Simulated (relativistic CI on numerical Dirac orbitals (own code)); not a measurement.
**Bh LVII (Bh⁵⁶⁺): levels and lines**

What are the lowest levels and the strongest lines of Bh⁵⁶⁺? One CI run answers it; runs with one setting changed show what the result hangs on.

The numbers are computed with relativistic CI on numerical Dirac orbitals (own code) version 2 (Dirac-Coulomb-Breit CI, KLI orbitals optimised for each configuration, model QED (radiative potential, 1s self-energy scaled to tabulated hydrogen-like ionisation energies)), except any that are marked as measured or tabulated.

### 1 Starting point

| Quantity | Value |
| --- | --- |
| ion | Bh⁵⁶⁺ (Bh LVII) |
| nuclear charge | 107 |
| electrons | 51 |
| isotope | A = 270 |
| first configuration typed | [Kr] 4d10 4f5 |

Outer shells as boxes (Hund's rule):

first configuration typed
```
[Kr] core
4d [↑↓][↑↓][↑↓][↑↓][↑↓]
4f [↑ ][↑ ][↑ ][↑ ][↑ ][  ][  ]
```

### 2 CI with the chosen configurations

The run's settings:

```ini
atom Bh  Z=107  charge=56  electrons=51
nucleus A=270  rms_radius_fm=5.9733
hamiltonian dirac-coulomb  breit=on  qed=on  c_scale=1
orbitals kli  potential=per-configuration
slater_scale 1
correlation none
mixing on
configurations
  [Kr] 4d10 4f5
  [Kr] 4d9 4f6
  [Kr] 4d10 4f4 5s
  [Ar] 3d10 4s2 4p5 4d10 4f6
  [Kr] 4d10 4f4 5p
  [Kr] 4d10 4f3 5s2
  [Ar] 3d10 4s 4p6 4d10 4f6
  [Kr] 4d10 4f3 5s 5p
  [Kr] 4d10 4f4 5d
  [Kr] 4d10 4f3 5s 5d
  [Kr] 4d10 4f3 5p2
  [Ar] 3d10 4p6 4d10 4f7
  [Ar] 3d10 4s2 4p5 4d10 4f4 5s2
end
```

Results of the run (chosen fields of its result record, rounded):

```text
status: converged
levels [i, E_cm, J2, conf, term, w_term, jj, w_jj, g, tau_s, breit_cm, qed_cm]:
  - [0, 0, 5, "4s2 4p6 4d10 4f5", "4G*", 0.3425, "4f5/2^5", 0.9728, 0.7691, "-", 0, 0]
  - [1, 226755.05, 7, "4s2 4p6 4d10 4f5", "4G*", 0.3896, "4f5/2^4 4f7/2", 0.9743, 0.981, 2.313e-06, -8743, 871.2]
  - [2, 240703.46, 5, "4s2 4p6 4d10 4f5", "6H*", 0.305, "4f5/2^4 4f7/2", 0.9596, 0.9064, 2.694e-06, -7828, 864.1]
  - [3, 249215.73, 3, "4s2 4p6 4d10 4f5", "4F*", 0.3839, "4f5/2^4 4f7/2", 0.9805, 0.8299, 4.423e-06, -7619, 863.1]
  - [4, 269138.92, 1, "4s2 4p6 4d10 4f5", "4D*", 0.3627, "4f5/2^4 4f7/2", 0.9577, -0.0178, 0.002597, -8465, 881.4]
  - [5, 273475.67, 15, "4s2 4p6 4d10 4f5", "2L*", 0.2972, "4f5/2^4 4f7/2", 0.9852, 0.9853, "-", -1.938e+04, 858.5]
  - [6, 285548.39, 9, "4s2 4p6 4d10 4f5", "2H*", 0.237, "4f5/2^4 4f7/2", 0.9393, 0.9987, 0.0002447, -1.276e+04, 898.7]
  - [7, 298866.38, 11, "4s2 4p6 4d10 4f5", "2I*", 0.2039, "4f5/2^4 4f7/2", 0.9553, 0.9922, 0.02873, -1.436e+04, 884.4]
  - [8, 305051.33, 13, "4s2 4p6 4d10 4f5", "2K*", 0.2325, "4f5/2^4 4f7/2", 0.9467, 0.9837, 0.00376, -1.715e+04, 890.8]
  - [9, 324736.33, 7, "4s2 4p6 4d10 4f5", "2G*", 0.2022, "4f5/2^4 4f7/2", 0.8902, 1.047, 4.068e-05, -1.142e+04, 941.1]
  - [10, 350735.1, 9, "4s2 4p6 4d10 4f5", "2H*", 0.1781, "4f5/2^4 4f7/2", 0.8981, 1.053, 0.0001775, -1.264e+04, 933.6]
  - [11, 370658.44, 5, "4s2 4p6 4d10 4f5", "2D*", 0.1911, "4f5/2^4 4f7/2", 0.9236, 1.214, 1.959e-05, -8619, 898]
  - [12, 383256.18, 11, "4s2 4p6 4d10 4f5", "2H*", 0.2419, "4f5/2^4 4f7/2", 0.8957, 1.079, 0.0003026, -1.392e+04, 936]
  - [13, 393998.11, 3, "4s2 4p6 4d10 4f5", "4P*", 0.2572, "4f5/2^4 4f7/2", 0.9595, 1.459, 0.0001084, -8430, 876.9]
  - [14, 487465.91, 9, "4s2 4p6 4d10 4f5", "6H*", 0.3936, "4f5/2^3 4f7/2^2", 0.9402, 1.041, 1.251e-06, -1.737e+04, 1691]
  - [15, 499465.07, 5, "4s2 4p6 4d10 4f5", "6F*", 0.3427, "4f5/2^3 4f7/2^2", 0.9633, 0.9168, 1.16e-06, -1.565e+04, 1725]
  - [16, 499753.86, 7, "4s2 4p6 4d10 4f5", "4D*", 0.2742, "4f5/2^4 4f7/2", 0.8736, 1.231, 2.793e-05, -9020, 962.3]
  - [17, 506666.86, 15, "4s2 4p6 4d10 4f5", "4M*", 0.3553, "4f5/2^3 4f7/2^2", 0.9819, 1.049, 2.606e-06, -2.65e+04, 1734]
  - [18, 511755.33, 7, "4s2 4p6 4d10 4f5", "6F*", 0.2244, "4f5/2^3 4f7/2^2", 0.9011, 1.064, 1.536e-06, -1.595e+04, 1657]
  - [19, 512875.32, 3, "4s2 4p6 4d10 4f5", "4F*", 0.4525, "4f5/2^3 4f7/2^2", 0.9729, 0.7721, 1.767e-06, -1.592e+04, 1731]
  - [20, 513561.74, 11, "4s2 4p6 4d10 4f5", "6H*", 0.3977, "4f5/2^3 4f7/2^2", 0.9187, 1.043, 2.466e-06, -2.126e+04, 1748]
  - [21, 516673.84, 1, "4s2 4p6 4d10 4f5", "2P*", 0.4814, "4f5/2^3 4f7/2^2", 0.9516, 0.1769, 1.705e-06, -1.474e+04, 1699]
  - [22, 521004.45, 13, "4s2 4p6 4d10 4f5", "4L*", 0.3081, "4f5/2^3 4f7/2^2", 0.9396, 1.044, 2.877e-06, -2.393e+04, 1752]
  - [23, 523827.01, 17, "4s2 4p6 4d10 4f5", "4M*", 0.5153, "4f5/2^3 4f7/2^2", 0.9936, 1.015, 3.644e-06, -2.97e+04, 1723]
  - [24, 540279.37, 5, "4s2 4p6 4d10 4f5", "4F*", 0.186, "4f5/2^3 4f7/2^2", 0.9058, 1.16, 1.882e-06, -1.526e+04, 1660]
  - "... 375 more rows left out ..."
lines, the strongest and those to the lowest levels [upper, lower, type, S_au, A_per_s, branching]:
  - [1, 0, "M1", 11, 4.323e+05, 1]
  - [2, 0, "M1", 5.919, 3.711e+05, 0.9999]
  - [3, 0, "M1", 2.166, 2.261e+05, 0.9998]
  - [6, 1, "M1", 7.396, 4055, 0.9924]
  - [9, 0, "M1", 0.08676, 1.002e+04, 0.4076]
  - [9, 1, "M1", 1.643, 5211, 0.212]
  - [9, 2, "M1", 4.596, 9196, 0.3741]
  - [10, 1, "M1", 0.8153, 4191, 0.7438]
  - [11, 0, "M1", 0.1552, 3.553e+04, 0.6961]
  - [11, 1, "M1", 0.2873, 3849, 0.0754]
  - [11, 2, "M1", 0.4967, 4901, 0.096]
  - [13, 0, "M1", 0.01602, 6607, 0.7165]
  - [13, 2, "M1", 0.03645, 885.5, 0.09603]
  - [14, 1, "M1", 15.33, 7.329e+05, 0.917]
  - [15, 1, "M1", 3.049, 2.78e+05, 0.3225]
  - [15, 2, "M1", 4.317, 3.363e+05, 0.3902]
  - [16, 0, "M1", 0.02768, 1.165e+04, 0.3254]
  - [16, 1, "M1", 0.04396, 3016, 0.08423]
  - [16, 2, "M1", 0.09785, 5735, 0.1602]
  - [18, 1, "M1", 1.966, 1.534e+05, 0.2358]
  - [18, 2, "M1", 6.361, 4.271e+05, 0.6562]
  - [19, 2, "M1", 0.3498, 4.756e+04, 0.08403]
  - [24, 2, "M1", 2.687, 3.248e+05, 0.6114]
  - [25, 1, "M1", 0.08783, 9710, 0.03252]
  - [30, 2, "M1", 0.07687, 1.727e+04, 0.06556]
  - [31, 1, "M1", 0.08784, 8990, 0.04026]
  - [240, 0, "E1", 0.04653, 1.149e+12, 0.9855]
  - [321, 0, "E1", 0.2566, 3.507e+12, 0.9886]
  - [327, 0, "E1", 0.04647, 6.368e+11, 0.9274]
  - [329, 0, "E1", 0.05682, 7.803e+11, 0.958]
  - [339, 0, "E1", 0.04384, 6.102e+11, 0.9632]
  - [348, 0, "E1", 0.186, 3.516e+12, 0.9647]
  - [354, 0, "E1", 0.06855, 1.301e+12, 0.8149]
  - [360, 0, "E1", 0.05727, 1.093e+12, 0.7518]
  - [368, 1, "E1", 0.06095, 5.853e+11, 0.7499]
  - [390, 1, "E1", 0.04938, 4.909e+11, 0.8976]
n_levels_all: 9793
total_energy [Ha]: -39430.707797
configurations [conf, odd, states, E_av_cm, breit_Ha, qed_Ha, corr_Ha]:
  - ["4s2 4p6 4d10 4f5", 1, 2002, 875609, 64.95, 47.73, "-"]
  - ["4s2 4p6 4d9 4f6", 0, 30030, 4.65578e+06, 64.86, 47.72, "-"]
  - ["4s2 4p6 4d10 4f4 5s", 0, 2002, 5.67672e+06, 65.03, 47.82, "-"]
  - ["4s2 4p5 4d10 4f6", 1, 18018, 9.65131e+06, 64.7, 47.68, "-"]
  - ["4s2 4p6 4d10 4f4 5p", 1, 6006, 7.86694e+06, 65.03, 47.75, "-"]
  - ["4s2 4p6 4d10 4f3 5s2", 1, 364, 1.06289e+07, 65.11, 47.92, "-"]
  - ["4s 4p6 4d10 4f6", 0, 6006, 1.48434e+07, 64.71, 47.5, "-"]
  - ["4s2 4p6 4d10 4f3 5s 5p", 0, 4368, 1.27815e+07, 65.11, 47.85, "-"]
  - ["4s2 4p6 4d10 4f4 5d", 0, 10010, 1.00191e+07, 64.97, 47.74, "-"]
  - ["4s2 4p6 4d10 4f3 5s 5d", 1, 7280, 1.49648e+07, 65.05, 47.83, "-"]
  - ["4s2 4p6 4d10 4f3 5p2", 1, 5460, 1.50137e+07, 65.12, 47.78, "-"]
  - ["4p6 4d10 4f7", 1, 3432, 2.88493e+07, 64.48, 47.28, "-"]
  - ["4s2 4p5 4d10 4f4 5s2", 1, 6006, 1.93523e+07, 64.85, 47.87, "-"]
radial 4s2 4p6 4d10 4f5 [Ha, bohr]: {"<r^-3>(4f)": 178.59, "<r^1>(4f)": 0.24273, "<r^2>(4f)": 0.06678, "<r^4>(4f)": 0.0069997, "<r^6>(4f)": 0.0010622, "F2(4f,4f)": 2.0038, "F4(4f,4f)": 1.3162, "F6(4f,4f)": 0.96591, "zeta(4f)": 0.35442}
radial 4s2 4p6 4d9 4f6 [Ha, bohr]: {"<r^-3>(4d)": 791.2, "<r^1>(4d)": 0.26303, "<r^2>(4d)": 0.079327, "<r^4>(4d)": 0.0092604, "zeta(4d)": 1.6363, "<r^-3>(4f)": 178.16, "<r^1>(4f)": 0.24299, "<r^2>(4f)": 0.06693, "<r^4>(4f)": 0.0070324, "<r^6>(4f)": 0.0010697, "F2(4f,4f)": 2.0012, "F4(4f,4f)": 1.3144, "F6(4f,4f)": 0.96456, "F2(4d,4f)": 1.7416, "F4(4d,4f)": 1.1284, "G1(4d,4f)": 1.7225, "G3(4d,4f)": 1.2051, "G5(4d,4f)": 0.89066, "zeta(4f)": 0.35244}
ionisation_energy [eV]: 3371.38
```

Wall time 8.2 s (1 thread, shared host).

Lowest levels:

| level | energy (cm⁻¹) | LS purity (%) | jj purity (%) | radiative lifetime (s) |
| --- | --- | --- | --- | --- |
| 4f5 [4f5/2^5] J=5/2° | 0.0 | 34 | 97 | - |
| 4f5 [4f5/2^4 4f7/2] J=7/2° | 226755 | 39 | 97 | 2.3e-06 |
| 4f5 [4f5/2^4 4f7/2] J=5/2° | 240703 | 30 | 96 | 2.7e-06 |
| 4f5 [4f5/2^4 4f7/2] J=3/2° | 249216 | 38 | 98 | 4.4e-06 |
| 4f5 [4f5/2^4 4f7/2] J=1/2° | 269139 | 36 | 96 | 0.0026 |
| 4f5 [4f5/2^4 4f7/2] J=15/2° | 273476 | 30 | 99 | - |
| 4f5 [4f5/2^4 4f7/2] J=9/2° | 285548 | 24 | 94 | 0.00024 |
| 4f5 [4f5/2^4 4f7/2] J=11/2° | 298866 | 20 | 96 | 0.029 |
| 4f5 [4f5/2^4 4f7/2] J=13/2° | 305051 | 23 | 95 | 0.0038 |
| 4f5 [4f5/2^4 4f7/2] J=7/2° (ii) | 324736 | 20 | 89 | 4.1e-05 |
| 4f5 [4f5/2^4 4f7/2] J=9/2° (ii) | 350735 | 18 | 90 | 0.00018 |
| 4f5 [4f5/2^4 4f7/2] J=5/2° (ii) | 370658 | 19 | 92 | 2e-05 |
| 4f5 [4f5/2^4 4f7/2] J=11/2° (ii) | 383256 | 24 | 90 | 0.0003 |
| 4f5 [4f5/2^4 4f7/2] J=3/2° (ii) | 393998 | 26 | 96 | 0.00011 |

Where the configurations lie:

| configuration | levels among the lowest 60 | parity | lowest (cm⁻¹) | highest (cm⁻¹) |
| --- | --- | --- | --- | --- |
| 4f5 | 60 | odd | 0.0 | 754624 |

Strongest E1 lines among the lowest 400 of 9793 levels, by gA:

| upper | lower | wavelength (nm) | A (1/s) |
| --- | --- | --- | --- |
| 4d9 4f6 [4d5/2^5 4f5/2^5 4f7/2] J=7/2 (vi) | 4f5 [4f5/2^5] J=5/2° | 2.646 | 3.51e+12 |
| 4d9 4f6 [4d5/2^5 4f5/2^5 4f7/2] J=5/2 (v) | 4f5 [4f5/2^5] J=5/2° | 2.614 | 3.52e+12 |
| 4d9 4f6 [4d5/2^5 4f5/2^4 4f7/2^2] J=5/2 (xiii) | 4f5 [4f5/2^5] J=5/2° | 2.611 | 1.3e+12 |
| 4d9 4f6 [4d5/2^5 4f5/2^4 4f7/2^2] J=5/2 (xiv) | 4f5 [4f5/2^5] J=5/2° | 2.606 | 1.09e+12 |
| 4d9 4f6 [4d5/2^5 4f5/2^4 4f7/2^2] J=7/2 (xii) | 4f5 [4f5/2^5] J=5/2° | 2.642 | 7.8e+11 |
| 4d9 4f6 [4d5/2^5 4f5/2^4 4f7/2^2] J=9/2 (xix) | 4f5 [4f5/2^4 4f7/2] J=7/2° | 2.763 | 5.85e+11 |
| 4d9 4f6 [4d5/2^5 4f5/2^4 4f7/2^2] J=7/2 (xi) | 4f5 [4f5/2^5] J=5/2° | 2.644 | 6.37e+11 |
| 4d9 4f6 [4d5/2^5 4f5/2^4 4f7/2^2] J=9/2 (xxi) | 4f5 [4f5/2^4 4f7/2] J=7/2° | 2.732 | 4.91e+11 |
| 4d9 4f6 [4d5/2^5 4f5/2^4 4f7/2^2] J=7/2 (xiv) | 4f5 [4f5/2^5] J=5/2° | 2.630 | 6.1e+11 |
| 4d9 4f6 [4d5/2^5 4f5/2^5 4f7/2] J=3/2 (iv) | 4f5 [4f5/2^5] J=5/2° | 2.737 | 1.15e+12 |

(Part 1 of 2 ends here.)
